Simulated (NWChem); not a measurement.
Species: C$_{4}$H$_{9}$O, doublet; SMILES C(C)CC[O]

```xyz
14

C     -0.1913    -2.3405     0.1672
C     -0.3588    -0.9145    -0.3317
C      0.6985     0.0452     0.1959
C      0.4471     1.4906    -0.2150
O     -0.7361     2.0179     0.1701
H      0.7836    -2.7605    -0.1297
H     -0.2477    -2.3881     1.2667
H     -0.9733    -3.0033    -0.2334
H     -1.3488    -0.5244    -0.0414
H     -0.3412    -0.9018    -1.4367
H      0.7255    -0.0008     1.2991
H      1.7038    -0.2548    -0.1498
H      1.2804     2.1639     0.0944
H      0.4618     1.5863    -1.3305
```
Atoms are numbered in this order, from 1.

All runs: NWChem. Pople sets run with spherical d functions. Spin-unrestricted. Coordinates come from a PBE0/def2-SVP, spin-unrestricted optimisation. Not confirmed as a minimum by frequencies. No stability test was run on the SCF state. Solvent water, SMD (1 M gas to 1 M solution), gas-phase geometry. Reactions with the solvent are ignored.

```json
[
 {"level": "M06-2X/STO-3G", "basis functions": "34", "solvation free energy (kcal/mol)": "0.4", "cavity-dispersion-structure term (kcal/mol)": "2.8", "dipole in solution (D)": "1.44", "relative time": "1"},
 {"level": "M06-2X/3-21G", "basis functions": "63", "solvation free energy (kcal/mol)": "-2.2", "cavity-dispersion-structure term (kcal/mol)": "2.8", "dipole in solution (D)": "2.58", "relative time": "1"},
 {"level": "M06-2X/6-31G*", "basis functions": "88", "solvation free energy (kcal/mol)": "-1.8", "cavity-dispersion-structure term (kcal/mol)": "2.8", "dipole in solution (D)": "2.59", "relative time": "3"},
 {"level": "M06-2X/6-31+G*", "basis functions": "108", "solvation free energy (kcal/mol)": "-2.4", "cavity-dispersion-structure term (kcal/mol)": "2.8", "dipole in solution (D)": "2.95", "relative time": "5"},
 {"level": "M06-2X/6-311G**", "basis functions": "144", "solvation free energy (kcal/mol)": "-2.2", "cavity-dispersion-structure term (kcal/mol)": "2.8", "dipole in solution (D)": "2.73", "relative time": "7"},
 {"level": "M06-2X/6-311++G**", "basis functions": "173", "solvation free energy (kcal/mol)": "-2.6", "cavity-dispersion-structure term (kcal/mol)": "2.8", "dipole in solution (D)": "2.99", "relative time": "8"}
]
```

Relative times are rough (shared machine, one core).
